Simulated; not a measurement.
# ZrH3: what a guessed cell relaxes into, part 2 of 3

Where does this trial cell of ZrH3 go when cell and atoms are let free?

DFT PBE, scalar-relativistic, plane waves, PAW.

**3. Coarse relaxation**

Input file input.yaml:

```yaml
crystal:
  lattice:
    - [-2.08459746, 2.08459746, 2.69219939]
    - [2.08459746, -2.08459746, 2.69219939]
    - [2.08459746, 2.08459746, -2.69219939]
  atoms:
    - { symbol: Zr, position: [0.84072486, 0.84072486, 0.0] }
    - { symbol: H, position: [0.13405403, 0.13405403, 0.0] }
    - { symbol: H, position: [0.98313717, 0.48313717, 0.5] }
    - { symbol: H, position: [0.48313717, 0.98313717, 0.5] }
basis:
  ecutwfc: 420
kpoints:
  mp_grid: { grid: [6, 6, 6] }
hamiltonian:
  xc: pbe
scf:
  occupations: { method: gaussian, width: 0.1 }
  lower_state_search: "off"
output:
  forces: true
  stress: true
  eigenvalues: true
relax:
  adjacent_minimum: "off"
  f_tol: 0.04
  max_steps: 70
  cell: { stress_tol: 0.4 }
```

On the command line:

```sh
dft run input.yaml --threads 1 --pin off --max-ram 2560MiB --backend cpu --events-out ev --progress --plain --runs-dir out
```

The log of the run:

```text
Warning: RAYON_NUM_THREADS=1 ignored (pool sized by the plan → 1); use --threads N
Engine: dft, x86_64-unknown-linux-gnu
Pseudopotentials: kind: paw
Pseudopotential: Zr, paw, valence charge 12, recommended cutoff 420 eV (normal), Zr.paw
Pseudopotential: H, paw, valence charge 1, recommended cutoff 420 eV (normal), H.paw
Functional definition: PBE
  parameter kappa = 0.804
  parameter beta = 0.06672455060314922
  exchange = pbe_x(kappa = kappa, mu = beta*pi^2/3)
  correlation = pbe_c(beta = beta)
Crystal: 4 atoms, lattice volume = 46.796 Å³
Basis set: ecut = 420 eV, 917 PW (Γ), exchange–correlation on 54×54×54 points (8 copies of the dense FFT grid, shifted against one another)
Bands: 12, of which v1, the nominal top of the filled ones, is band 8 counted from 1 (7 counted from 0)
Symmetry: 8 space group operations
Space group: I4mm (ITA 107), of the structure as read, at distance tolerance 3.6e-5 Å
k-points: 30 of 216 (time reversal used)
Non-local potential: Zr, projectors of the file, l = 0: 3, l = 1: 2, l = 2: 2, l = 3: 2
Non-local potential: H, projectors of the file, l = 0: 2, l = 1: 1
PAW form: soft (Blöchl's): semilocal exchange-correlation on the pseudo side does not see the compensation charge
PAW one-centre angular grid: Zr, 590 points (default); XC on 64 Gauss nodes
PAW one-centre angular grid: H, 110 points (default); XC on 64 Gauss nodes
Initial density: superposition of atomic densities (neutral atoms: chi_scale 0, normalization atom), corrected by the library's trained network
Initial wavefunctions: pseudopotential atomic-orbital guess
Functional: x = pbe(κ = 0.804, μ = 0.2195149727645171), c = pbe(β = 0.06672455060314922)
SCF iter   1: F=—  HF=-4230.304786 eV  |F-HF|=—  |Δ(HF+E_count)|=         —  Δρ=6.53e-3  dr2=1.87e-2  ethr=1.77e-3  ⟨swp⟩=4.8  Hψ=1820  notcnv=0
preconditioner: auto → Kerker (q_TF=auto, 2.257 Å⁻¹)  [metal: Δε(μ)=0.040 eV  Ē_g=5.915 eV  σ=0.100 eV  W_gap=0.22  n_scr=12 (ndim 8)  ℏωp=14.4 eV  f_vac=0.000  D(μ)=3.10/eV (n_scr^D=26)]
SCF iter   2: F=—  HF=-4230.303480 eV  |F-HF|=—  |Δ(HF+E_count)|=   1.31e-3  Δρ=3.57e-3  dr2=5.59e-3  ethr=1.25e-4  ⟨swp⟩=1.0  Hψ=600  notcnv=0
SCF iter   3: F=—  HF=-4230.304145 eV  |F-HF|=—  |Δ(HF+E_count)|=   6.65e-4  Δρ=8.02e-4  dr2=4.30e-4  ethr=3.73e-5  ⟨swp⟩=2.1  Hψ=462  notcnv=0
SCF iter   4: F=—  HF=-4230.304307 eV  |F-HF|=—  |Δ(HF+E_count)|=   1.62e-4  Δρ=2.11e-4  dr2=2.95e-5  ethr=2.87e-6  ⟨swp⟩=2.4  Hψ=467  notcnv=0
SCF iter   5: F=—  HF=-4230.304317 eV  |F-HF|=—  |Δ(HF+E_count)|=   9.71e-6  Δρ=5.34e-5  dr2=1.88e-6  ethr=1.97e-7  ⟨swp⟩=2.5  Hψ=514  notcnv=0
SCF iter   6: F=-4230.304317 eV  HF=-4230.304317 eV  |F-HF|=5.64e-8  |Δ(HF+E_count)|=   2.37e-7  Δρ=1.45e-5  dr2=9.52e-8  ethr=6.67e-10  ⟨swp⟩=3.6  Hψ=1485  notcnv=0
SCF 1 converged in 6 iterations: F = -4230.304317 eV  dr2 = 9.52e-8
relax step   1: F+E_penalty+E_count = -4230.30431744 eV  Δ(F+E_penalty+E_count) = +0.000e0 eV  max|allowed force component| = 4.582e0 eV/Å  Δτ_max = 0.0000 Å  P = -9.648 GPa  Ω = 46.796 Å³  (6 SCF iters, dr2 threshold 1.00e-7 eV, accepted)
Crystal: 4 atoms, lattice volume = 41.409 Å³
Basis set: ecut = 420 eV, 821 PW (Γ), exchange–correlation on 54×54×54 points (8 copies of the dense FFT grid, shifted against one another)
Initial density: handed on by an earlier stage of this run
Initial wavefunctions: those handed on with the density
iter 1 solved again at ethr=5.57e-4 eV; its pass at ethr=3.10e-3 eV (dr2=8.35e-2 eV) is discarded
SCF iter   1: F=—  HF=-4231.482313 eV  |F-HF|=—  |Δ(HF+E_count)|=         —  Δρ=2.05e-2  dr2=8.36e-2  ethr=5.57e-4  ⟨swp⟩=1.0  Hψ=2448  notcnv=0
preconditioner: auto → Kerker (q_TF=auto, 2.304 Å⁻¹)  [metal: Δε(μ)=0.013 eV  Ē_g=6.462 eV  σ=0.100 eV  W_gap=0.08  n_scr=12 (ndim 8)  ℏωp=15.3 eV  f_vac=0.000  D(μ)=2.96/eV (n_scr^D=26)]
SCF iter   2: F=—  HF=-4231.469023 eV  |F-HF|=—  |Δ(HF+E_count)|=   1.33e-2  Δρ=1.06e-2  dr2=2.05e-2  ethr=5.57e-4  ⟨swp⟩=2.2  Hψ=503  notcnv=0
SCF iter   3: F=—  HF=-4231.467505 eV  |F-HF|=—  |Δ(HF+E_count)|=   1.52e-3  Δρ=1.14e-3  dr2=2.55e-4  ethr=1.36e-4  ⟨swp⟩=3.0  Hψ=688  notcnv=0
SCF iter   4: F=—  HF=-4231.467621 eV  |F-HF|=—  |Δ(HF+E_count)|=   1.16e-4  Δρ=1.71e-4  dr2=1.56e-5  ethr=1.70e-6  ⟨swp⟩=2.5  Hψ=592  notcnv=0
SCF iter   5: F=—  HF=-4231.467623 eV  |F-HF|=—  |Δ(HF+E_count)|=   1.76e-6  Δρ=5.23e-5  dr2=1.41e-6  ethr=1.04e-7  ⟨swp⟩=2.8  Hψ=540  notcnv=0
SCF iter   6: F=-4231.467623 eV  HF=-4231.467623 eV  |F-HF|=3.68e-9  |Δ(HF+E_count)|=   3.53e-8  Δρ=1.11e-5  dr2=6.01e-8  ethr=2.67e-9  ⟨swp⟩=5.0  Hψ=1676  notcnv=0
SCF 2 converged in 6 iterations: F = -4231.467623 eV  dr2 = 6.01e-8
relax step   2: F+E_penalty+E_count = -4231.46762260 eV  Δ(F+E_penalty+E_count) = -1.163e0 eV  max|allowed force component| = 1.049e0 eV/Å  Δτ_max = 0.1463 Å  P = -15.724 GPa  Ω = 41.409 Å³  energy of the carried Pulay correction = +4.864e-3 eV  (6 SCF iters, dr2 threshold 4.00e-7 eV, accepted)
Crystal: 4 atoms, lattice volume = 36.288 Å³
Basis set: ecut = 420 eV, 725 PW (Γ), exchange–correlation on 54×54×54 points (8 copies of the dense FFT grid, shifted against one another)
iter 1 solved again at ethr=1.87e-4 eV; its pass at ethr=3.10e-3 eV (dr2=2.80e-2 eV) is discarded
SCF iter   1: F=—  HF=-4232.072993 eV  |F-HF|=—  |Δ(HF+E_count)|=         —  Δρ=1.03e-2  dr2=2.82e-2  ethr=1.87e-4  ⟨swp⟩=1.0  Hψ=2416  notcnv=0
preconditioner: auto → none  [metal: Δε(μ)=0.026 eV  Ē_g=7.112 eV  σ=0.100 eV  W_gap=0.14  n_scr=8 (ndim 8)  ℏωp=16.3 eV  f_vac=0.000  D(μ)=3.04/eV (n_scr^D=26)]
SCF iter   2: F=—  HF=-4232.064953 eV  |F-HF|=—  |Δ(HF+E_count)|=   8.04e-3  Δρ=3.23e-3  dr2=1.81e-3  ethr=1.87e-4  ⟨swp⟩=2.2  Hψ=613  notcnv=0
SCF iter   3: F=—  HF=-4232.065008 eV  |F-HF|=—  |Δ(HF+E_count)|=   5.52e-5  Δρ=1.41e-3  dr2=2.85e-4  ethr=1.21e-5  ⟨swp⟩=2.2  Hψ=445  notcnv=0
SCF iter   4: F=—  HF=-4232.065069 eV  |F-HF|=—  |Δ(HF+E_count)|=   6.07e-5  Δρ=3.31e-4  dr2=1.70e-5  ethr=1.90e-6  ⟨swp⟩=2.3  Hψ=451  notcnv=0
SCF iter   5: F=-4232.065076 eV  HF=-4232.065076 eV  |F-HF|=7.99e-8  |Δ(HF+E_count)|=   6.86e-6  Δρ=3.48e-5  dr2=1.71e-7  ethr=2.67e-9  ⟨swp⟩=3.3  Hψ=1532  notcnv=0
SCF 3 converged in 5 iterations: F = -4232.065076 eV  dr2 = 1.71e-7
relax step   3: F+E_penalty+E_count = -4232.06507583 eV  Δ(F+E_penalty+E_count) = -5.975e-1 eV  max|allowed force component| = 8.261e-1 eV/Å  Δτ_max = 0.0575 Å  P = -12.745 GPa  Ω = 36.288 Å³  energy of the carried Pulay correction = +1.008e-2 eV  (5 SCF iters, dr2 threshold 4.00e-7 eV, accepted)
Crystal: 4 atoms, lattice volume = 31.408 Å³
Basis set: ecut = 420 eV, 609 PW (Γ), exchange–correlation on 54×54×54 points (8 copies of the dense FFT grid, shifted against one another)
iter 1 solved again at ethr=2.43e-4 eV; its pass at ethr=3.10e-3 eV (dr2=3.65e-2 eV) is discarded
SCF iter   1: F=—  HF=-4232.467147 eV  |F-HF|=—  |Δ(HF+E_count)|=         —  Δρ=1.26e-2  dr2=3.67e-2  ethr=2.43e-4  ⟨swp⟩=1.0  Hψ=2428  notcnv=0
preconditioner: auto → none  [metal: Δε(μ)=0.069 eV  Ē_g=7.942 eV  σ=0.100 eV  W_gap=0.36  n_scr=8 (ndim 8)  ℏωp=17.5 eV  f_vac=0.000  D(μ)=2.13/eV (n_scr^D=14)]
SCF iter   2: F=—  HF=-4232.455187 eV  |F-HF|=—  |Δ(HF+E_count)|=   1.20e-2  Δρ=3.75e-3  dr2=2.10e-3  ethr=2.43e-4  ⟨swp⟩=2.5  Hψ=632  notcnv=0
SCF iter   3: F=—  HF=-4232.455126 eV  |F-HF|=—  |Δ(HF+E_count)|=   6.05e-5  Δρ=1.37e-3  dr2=2.39e-4  ethr=1.40e-5  ⟨swp⟩=2.2  Hψ=447  notcnv=0
SCF iter   4: F=—  HF=-4232.455163 eV  |F-HF|=—  |Δ(HF+E_count)|=   3.65e-5  Δρ=3.57e-4  dr2=2.12e-5  ethr=1.60e-6  ⟨swp⟩=2.5  Hψ=456  notcnv=0
SCF iter   5: F=-4232.455166 eV  HF=-4232.455166 eV  |F-HF|=7.98e-8  |Δ(HF+E_count)|=   3.72e-6  Δρ=3.97e-5  dr2=1.90e-7  ethr=2.67e-9  ⟨swp⟩=3.6  Hψ=1725  notcnv=0
SCF 4 converged in 5 iterations: F = -4232.455166 eV  dr2 = 1.90e-7
relax step   4: F+E_penalty+E_count = -4232.45516633 eV  Δ(F+E_penalty+E_count) = -3.901e-1 eV  max|allowed force component| = 5.891e-1 eV/Å  Δτ_max = 0.0721 Å  P = -4.781 GPa  Ω = 31.408 Å³  energy of the carried Pulay correction = +1.568e-2 eV  (5 SCF iters, dr2 threshold 4.00e-7 eV, accepted)
Crystal: 4 atoms, lattice volume = 28.463 Å³
Basis set: ecut = 420 eV, 549 PW (Γ), exchange–correlation on 54×54×54 points (8 copies of the dense FFT grid, shifted against one another)
iter 1 solved again at ethr=7.18e-4 eV; its pass at ethr=3.10e-3 eV (dr2=1.08e-1 eV) is discarded
SCF iter   1: F=—  HF=-4232.543496 eV  |F-HF|=—  |Δ(HF+E_count)|=         —  Δρ=2.12e-2  dr2=1.08e-1  ethr=7.18e-4  ⟨swp⟩=1.0  Hψ=2489  notcnv=0
preconditioner: auto → none  [insulator: Δε(μ)=0.096 eV  Ē_g=8.441 eV  σ=0.100 eV  W_gap=0.50  n_scr=8 (ndim 8)  ℏωp=18.4 eV  f_vac=0.000  D(μ)=1.20/eV (n_scr^D=14)  ε∞_Penn≈5.8]
SCF iter   2: F=—  HF=-4232.509063 eV  |F-HF|=—  |Δ(HF+E_count)|=   3.44e-2  Δρ=7.80e-3  dr2=1.01e-2  ethr=7.18e-4  ⟨swp⟩=2.5  Hψ=565  notcnv=0
SCF iter   3: F=—  HF=-4232.507648 eV  |F-HF|=—  |Δ(HF+E_count)|=   1.41e-3  Δρ=1.75e-3  dr2=3.60e-4  ethr=6.76e-5  ⟨swp⟩=2.1  Hψ=526  notcnv=0
SCF iter   4: F=—  HF=-4232.507739 eV  |F-HF|=—  |Δ(HF+E_count)|=   9.10e-5  Δρ=4.58e-4  dr2=5.51e-5  ethr=2.40e-6  ⟨swp⟩=2.7  Hψ=587  notcnv=0
SCF iter   5: F=—  HF=-4232.507726 eV  |F-HF|=—  |Δ(HF+E_count)|=   1.30e-5  Δρ=8.63e-5  dr2=1.02e-6  ethr=3.68e-7  ⟨swp⟩=2.8  Hψ=591  notcnv=0
SCF iter   6: F=-4232.507726 eV  HF=-4232.507726 eV  |F-HF|=4.89e-9  |Δ(HF+E_count)|=   2.24e-7  Δρ=1.37e-5  dr2=2.41e-8  ethr=2.67e-9  ⟨swp⟩=5.2  Hψ=1668  notcnv=0
SCF 5 converged in 6 iterations: F = -4232.507726 eV  dr2 = 2.41e-8
relax step   5: F+E_penalty+E_count = -4232.50772646 eV  Δ(F+E_penalty+E_count) = -5.256e-2 eV  max|allowed force component| = 2.468e-1 eV/Å  Δτ_max = 0.1367 Å  P = +1.989 GPa  Ω = 28.463 Å³  energy of the carried Pulay correction = +1.941e-2 eV  (6 SCF iters, dr2 threshold 4.00e-7 eV, accepted)
Crystal: 4 atoms, lattice volume = 29.330 Å³
Basis set: ecut = 420 eV, 553 PW (Γ), exchange–correlation on 54×54×54 points (8 copies of the dense FFT grid, shifted against one another)
iter 1 solved again at ethr=1.58e-4 eV; its pass at ethr=3.10e-3 eV (dr2=2.37e-2 eV) is discarded
SCF iter   1: F=—  HF=-4232.549117 eV  |F-HF|=—  |Δ(HF+E_count)|=         —  Δρ=9.41e-3  dr2=2.41e-2  ethr=1.58e-4  ⟨swp⟩=1.0  Hψ=2447  notcnv=0
preconditioner: auto → none  [insulator: Δε(μ)=0.162 eV  Ē_g=8.296 eV  σ=0.100 eV  W_gap=0.61  n_scr=8 (ndim 8)  ℏωp=18.1 eV  f_vac=0.000  D(μ)=1.50/eV (n_scr^D=14)  ε∞_Penn≈5.8]
SCF iter   2: F=—  HF=-4232.541580 eV  |F-HF|=—  |Δ(HF+E_count)|=   7.54e-3  Δρ=3.24e-3  dr2=1.99e-3  ethr=1.58e-4  ⟨swp⟩=1.9  Hψ=423  notcnv=0
SCF iter   3: F=—  HF=-4232.541189 eV  |F-HF|=—  |Δ(HF+E_count)|=   3.92e-4  Δρ=7.59e-4  dr2=7.42e-5  ethr=1.33e-5  ⟨swp⟩=2.3  Hψ=544  notcnv=0
SCF iter   4: F=—  HF=-4232.541194 eV  |F-HF|=—  |Δ(HF+E_count)|=   5.64e-6  Δρ=2.10e-4  dr2=9.39e-6  ethr=4.95e-7  ⟨swp⟩=2.8  Hψ=594  notcnv=0
SCF iter   5: F=-4232.541193 eV  HF=-4232.541193 eV  |F-HF|=3.63e-8  |Δ(HF+E_count)|=   1.28e-6  Δρ=4.48e-5  dr2=2.80e-7  ethr=2.67e-9  ⟨swp⟩=3.0  Hψ=1494  notcnv=0
SCF 6 converged in 5 iterations: F = -4232.541193 eV  dr2 = 2.80e-7
relax step   6: F+E_penalty+E_count = -4232.54119298 eV  Δ(F+E_penalty+E_count) = -3.347e-2 eV  max|allowed force component| = 4.832e-2 eV/Å  Δτ_max = 0.0487 Å  P = -0.495 GPa  Ω = 29.330 Å³  energy of the carried Pulay correction = +1.828e-2 eV  (5 SCF iters, dr2 threshold 4.00e-7 eV, accepted)
Crystal: 4 atoms, lattice volume = 29.088 Å³
iter 1 solved again at ethr=1.45e-5 eV; its pass at ethr=3.10e-3 eV (dr2=2.17e-3 eV) is discarded
SCF iter   1: F=—  HF=-4232.538982 eV  |F-HF|=—  |Δ(HF+E_count)|=         —  Δρ=3.61e-3  dr2=2.04e-3  ethr=1.45e-5  ⟨swp⟩=2.0  Hψ=2539  notcnv=0
preconditioner: auto → none  [insulator: Δε(μ)=0.116 eV  Ē_g=8.291 eV  σ=0.100 eV  W_gap=0.55  n_scr=8 (ndim 8)  ℏωp=18.2 eV  f_vac=0.000  D(μ)=1.52/eV (n_scr^D=14)  ε∞_Penn≈5.8]
SCF iter   2: F=—  HF=-4232.538690 eV  |F-HF|=—  |Δ(HF+E_count)|=   2.92e-4  Δρ=1.57e-3  dr2=2.87e-4  ethr=1.36e-5  ⟨swp⟩=2.5  Hψ=491  notcnv=0
SCF iter   3: F=—  HF=-4232.538716 eV  |F-HF|=—  |Δ(HF+E_count)|=   2.57e-5  Δρ=4.89e-4  dr2=3.56e-5  ethr=1.91e-6  ⟨swp⟩=2.3  Hψ=518  notcnv=0
SCF iter   4: F=—  HF=-4232.538716 eV  |F-HF|=—  |Δ(HF+E_count)|=   3.83e-8  Δρ=8.57e-5  dr2=9.18e-7  ethr=2.38e-7  ⟨swp⟩=2.5  Hψ=504  notcnv=0
SCF iter   5: F=-4232.538716 eV  HF=-4232.538716 eV  |F-HF|=2.85e-9  |Δ(HF+E_count)|=   3.26e-7  Δρ=6.68e-6  dr2=1.00e-8  ethr=2.67e-9  ⟨swp⟩=5.0  Hψ=1663  notcnv=0
SCF 7 converged in 5 iterations: F = -4232.538716 eV  dr2 = 1.00e-8
relax step   7: F+E_penalty+E_count = -4232.53871635 eV  Δ(F+E_penalty+E_count) = +2.477e-3 eV  max|allowed force component| = 1.043e-1 eV/Å  Δτ_max = 0.0577 Å  P = +0.098 GPa  Ω = 29.088 Å³  energy of the carried Pulay correction = +1.860e-2 eV  (5 SCF iters, dr2 threshold 4.00e-7 eV, rejected (line search))
Crystal: 4 atoms, lattice volume = 29.158 Å³
Basis set: ecut = 420 eV, 537 PW (Γ), exchange–correlation on 54×54×54 points (8 copies of the dense FFT grid, shifted against one another)
iter 1 solved again at ethr=6.32e-6 eV; its pass at ethr=3.10e-3 eV (dr2=9.48e-4 eV) is discarded
SCF iter   1: F=—  HF=-4232.542940 eV  |F-HF|=—  |Δ(HF+E_count)|=         —  Δρ=2.45e-3  dr2=9.88e-4  ethr=6.32e-6  ⟨swp⟩=2.0  Hψ=2440  notcnv=0
preconditioner: auto → none  [metal: Δε(μ)=0.042 eV  Ē_g=8.311 eV  σ=0.100 eV  W_gap=0.23  n_scr=8 (ndim 8)  ℏωp=18.2 eV  f_vac=0.000  D(μ)=1.32/eV (n_scr^D=14)]
SCF iter   2: F=—  HF=-4232.542773 eV  |F-HF|=—  |Δ(HF+E_count)|=   1.68e-4  Δρ=1.07e-3  dr2=1.42e-4  ethr=6.32e-6  ⟨swp⟩=2.3  Hψ=512  notcnv=0
SCF iter   3: F=—  HF=-4232.542778 eV  |F-HF|=—  |Δ(HF+E_count)|=   5.33e-6  Δρ=2.97e-4  dr2=1.54e-5  ethr=9.44e-7  ⟨swp⟩=2.3  Hψ=515  notcnv=0
SCF iter   4: F=—  HF=-4232.542777 eV  |F-HF|=—  |Δ(HF+E_count)|=   1.63e-6  Δρ=6.75e-5  dr2=5.05e-7  ethr=1.03e-7  ⟨swp⟩=2.6  Hψ=527  notcnv=0
SCF iter   5: F=—  HF=-4232.542777 eV  |F-HF|=—  |Δ(HF+E_count)|=   6.61e-7  Δρ=4.13e-6  dr2=2.56e-9  ethr=3.37e-9  ⟨swp⟩=2.0  Hψ=549  notcnv=0
SCF iter   6: F=-4232.542777 eV  HF=-4232.542777 eV  |F-HF|=2.64e-11  |Δ(HF+E_count)|=   1.18e-9  Δρ=7.07e-7  dr2=6.42e-11  ethr=1.71e-11  ⟨swp⟩=4.0  Hψ=1162  notcnv=0
SCF 8 converged in 6 iterations: F = -4232.542777 eV  dr2 = 6.42e-11
relax step   8: F+E_penalty+E_count = -4232.54277719 eV  Δ(F+E_penalty+E_count) = -1.584e-3 eV  max|allowed force component| = 3.464e-2 eV/Å  Δτ_max = 0.0197 Å  P = +0.176 GPa  Ω = 29.158 Å³  energy of the carried Pulay correction = +1.850e-2 eV  (6 SCF iters, accepted)
Basis set: ecut = 420 eV, 537 PW (Γ), exchange–correlation on 48×48×48 points (8 copies of the dense FFT grid, shifted against one another)
Initial wavefunctions: pseudopotential atomic-orbital guess (no wavefunctions were taken with the density)
iter 1 solved again at ethr=1.23e-7 eV; its pass at ethr=3.10e-3 eV (dr2=1.85e-5 eV) is discarded
SCF iter   1: F=—  HF=-4232.536870 eV  |F-HF|=—  |Δ(HF+E_count)|=         —  Δρ=7.17e-4  dr2=1.44e-5  ethr=1.23e-7  ⟨swp⟩=3.0  Hψ=2769  notcnv=0
preconditioner: auto → none  [metal: Δε(μ)=0.047 eV  Ē_g=8.317 eV  σ=0.100 eV  W_gap=0.26  n_scr=8 (ndim 8)  ℏωp=18.2 eV  f_vac=0.000  D(μ)=1.33/eV (n_scr^D=14)]
SCF iter   2: F=—  HF=-4232.536936 eV  |F-HF|=—  |Δ(HF+E_count)|=   6.63e-5  Δρ=3.57e-4  dr2=3.21e-6  ethr=9.58e-8  ⟨swp⟩=2.0  Hψ=452  notcnv=0
SCF iter   3: F=—  HF=-4232.536962 eV  |F-HF|=—  |Δ(HF+E_count)|=   2.52e-5  Δρ=5.44e-5  dr2=4.30e-7  ethr=2.14e-8  ⟨swp⟩=2.0  Hψ=465  notcnv=0
SCF iter   4: F=—  HF=-4232.536962 eV  |F-HF|=—  |Δ(HF+E_count)|=   4.47e-7  Δρ=5.78e-6  dr2=2.98e-9  ethr=2.87e-9  ⟨swp⟩=2.7  Hψ=561  notcnv=0
SCF iter   5: F=-4232.536962 eV  HF=-4232.536962 eV  |F-HF|=1.73e-11  |Δ(HF+E_count)|=   5.71e-9  Δρ=8.54e-7  dr2=1.10e-10  ethr=1.71e-11  ⟨swp⟩=4.0  Hψ=1045  notcnv=0
SCF 9 converged in 5 iterations: F = -4232.536962 eV  dr2 = 1.10e-10
relax step   9: F+E_penalty+E_count = -4232.53696211 eV  Δ(F+E_penalty+E_count) = +5.815e-3 eV  max|allowed force component| = 3.715e-2 eV/Å  Δτ_max = 0.0000 Å  P = -0.002 GPa  Ω = 29.158 Å³  stress off target by 2.26e-2 GPa  SCF on the basis re-selected at this cell (its energy is not comparable with the rows above)  (5 SCF iters)
basis re-selected at this cell: Δ(F+E_penalty+E_count) = +5.815e-3 eV, ΔP = -0.178 GPa vs the last step (what re-selecting the basis moved, of the pressure what is left beyond the Pulay correction that the steps carried, after the strain that the cell walked since its last selection, with what the two solves' SCF thresholds leave and, on support functions, any second-order correction that the steps lacked; it is no measure of the basis error at this ecutwfc). The dense FFT grid was sized anew with the basis: this SCF ran on 24×24×24 points, the steps before it on 27×27×27, so part of this shift can come from that change (see relax.cell in the input reference). This SCF's stress stands 2.26e-2 GPa from its target on what of the cell is left free (relax.cell.stress_tol is 4.00e-1 GPa) and its largest allowed force component is 3.72e-2 eV/Å (relax.f_tol is 4.00e-2 eV/Å): within both
SCF converged after 5 iterations
Free energy (F): -4232.536962 eV
Harris-Foulkes:  -4232.536962 eV  (|F-HF|=1.73e-11)
Internal energy: -4232.530314 eV  (E = F + TS)
E sigma→0 (E₀):  -4232.533638 eV
Entropy (-TS):   -0.006649 eV (-1.662 meV/atom)
Fermi energy:    13.153665 eV
--- Per-component energies (eV) ---
  E_band       = -103.723527
  E_kinetic    = 377.105694
  E_local      = -654.478967  (includes V_loc(G=0)·N_el)
  E_nonlocal   = 83.467545
  E_hartree    = 200.393544
  E_xc         = -190.676772
  E_vxc        = -228.696887  (∫ρ·V_xc dr)
  E_paw        = -2955.338122  (= ΣΔE_a)
  E_vpaw       = -81.904755  (= ΣTr[D̂ρ^β])
  E_aug_tail   = -0.003388  (compensation charges beyond the density's cutoff)
  E_ewald      = -1092.999848
  E_smearing   = -0.006649  (= −TS)
  E_closure    = 0.000000  (closes the sum)
  Σ components = -4232.536962   (vs F -4232.536962, Δ=0.00e0)
--- Forces (eV/Å), atoms counted from 1 ---
  atom   1  Zr    -0.00000000    -0.00000000    -0.03715485
  atom   2  H      0.00000000     0.00000000     0.00759435
  atom   3  H      0.00000000     0.00000000     0.01478002
  atom   4  H      0.00000000     0.00000000     0.01478002
  max |Σ_I F_I| component: 4.70e-7 eV/Å
--- Stress (GPa, compression-positive) ---
        0.007569       0.000000      -0.000000
        0.000000       0.007569      -0.000000
       -0.000000       0.000000      -0.022628
  P = ⅓ Tr σ = -0.0025 GPa (-0.025 kbar)
--- Band table (eV; the first three rows and the last of 30) ---
  k-point 0: bands = ["-36.4081", "-14.2365", "-14.2365", "-14.2103", "2.0104", "10.4850", "12.4219", "12.4219", "13.3171", "13.7945", "14.8358", "15.4958"]
  k-point 1: bands = ["-36.3864", "-14.3954", "-14.2876", "-14.2577", "2.8663", "8.7101", "11.7196", "12.7163", "13.1395", "14.8747", "16.1708", "16.2351"]
  k-point 2: bands = ["-36.3429", "-14.6800", "-14.3884", "-14.3552", "4.8584", "6.9783", "9.1230", "14.2390", "14.3136", "15.6993", "17.8534", "19.8160"]
  k-point 29: bands = ["-36.3221", "-14.7841", "-14.4270", "-14.4270", "6.2189", "6.2436", "7.7218", "16.2842", "16.4625", "16.4625", "18.4063", "18.4063"]
--- Relaxed structure (8 steps of the walk, 7 accepted, 1 SCFs on fresh bases) ---
  F+E_penalty+E_count = -4232.53696211 eV   max|allowed force component| = 3.715e-2 eV/Å   (the final SCF, on the basis selected at the relaxed cell)
  cell:  # Å, volume = 29.1582 Å³
    - [-1.7261759028093422, 1.7261759028093422, 2.446414866383741]
    - [1.7261759028093422, -1.7261759028093422, 2.446414866383741]
    - [1.7261759028093422, 1.7261759028093422, -2.446414866383741]
  atoms:
    - { symbol: Zr, position: [0.7758384566532341, 0.7758384566532341, -2.990927164786804e-33] }
    - { symbol: H, position: [0.18915719431395941, 0.18915719431395941, -4.775926007220687e-34] }
    - { symbol: H, position: [0.9880287895164033, 0.48802878951640305, 0.5000000000000001] }
    - { symbol: H, position: [0.48802878951640305, 0.9880287895164033, 0.5000000000000001] }
```

It took 12 s on 1 thread of AMD EPYC 7B13 (Zen 3), shared host; peak memory 0.37 GiB.

The steps of the relaxation:

| step | energy from step 1 (eV/cell) | largest force component (eV/Å) | pressure (GPa) | volume (Å³) |
| --- | --- | --- | --- | --- |
| 1 | 0.0000 | 4.5819 | -9.65 | 46.80 |
| 2 | -1.1633 | 1.0494 | -15.72 | 41.41 |
| 3 | -1.7608 | 0.8261 | -12.74 | 36.29 |
| 4 | -2.1508 | 0.5891 | -4.78 | 31.41 |
| 5 | -2.2034 | 0.2468 | 1.99 | 28.46 |
| 6 | -2.2369 | 0.0483 | -0.49 | 29.33 |
| 7 | -2.2344 | 0.1043 | 0.10 | 29.09 |
| 8 | -2.2385 | 0.0346 | 0.18 | 29.16 |
| 9 | -2.2326 | 0.0372 | 0.00 | 29.16 |

Step 1 is the start. Step 9 repeats the geometry before it on a plane-wave basis chosen anew for that cell, so its energy need not be comparable with the rows above. Step 7 was tried and not accepted.

Lengths and angles in the start's conventional setting:

|  | before | after | change |
| --- | --- | --- | --- |
| a (Å) | 4.169 | 3.452 | -17.2 % |
| b (Å) | 4.169 | 3.452 | -17.2 % |
| c (Å) | 5.384 | 4.893 | -9.1 % |
| volume (Å³/atom) | 11.70 | 7.29 | -37.7 % |
| shortest distance (Å) | 1.579 | 1.987 | +25.8 % |
| space group (0.01 Å) | I4mm | I4mm | same |

Forces and stress were held to the start's 8 operations: a distortion of lower symmetry was not tested.

[end of part 2 of 3]
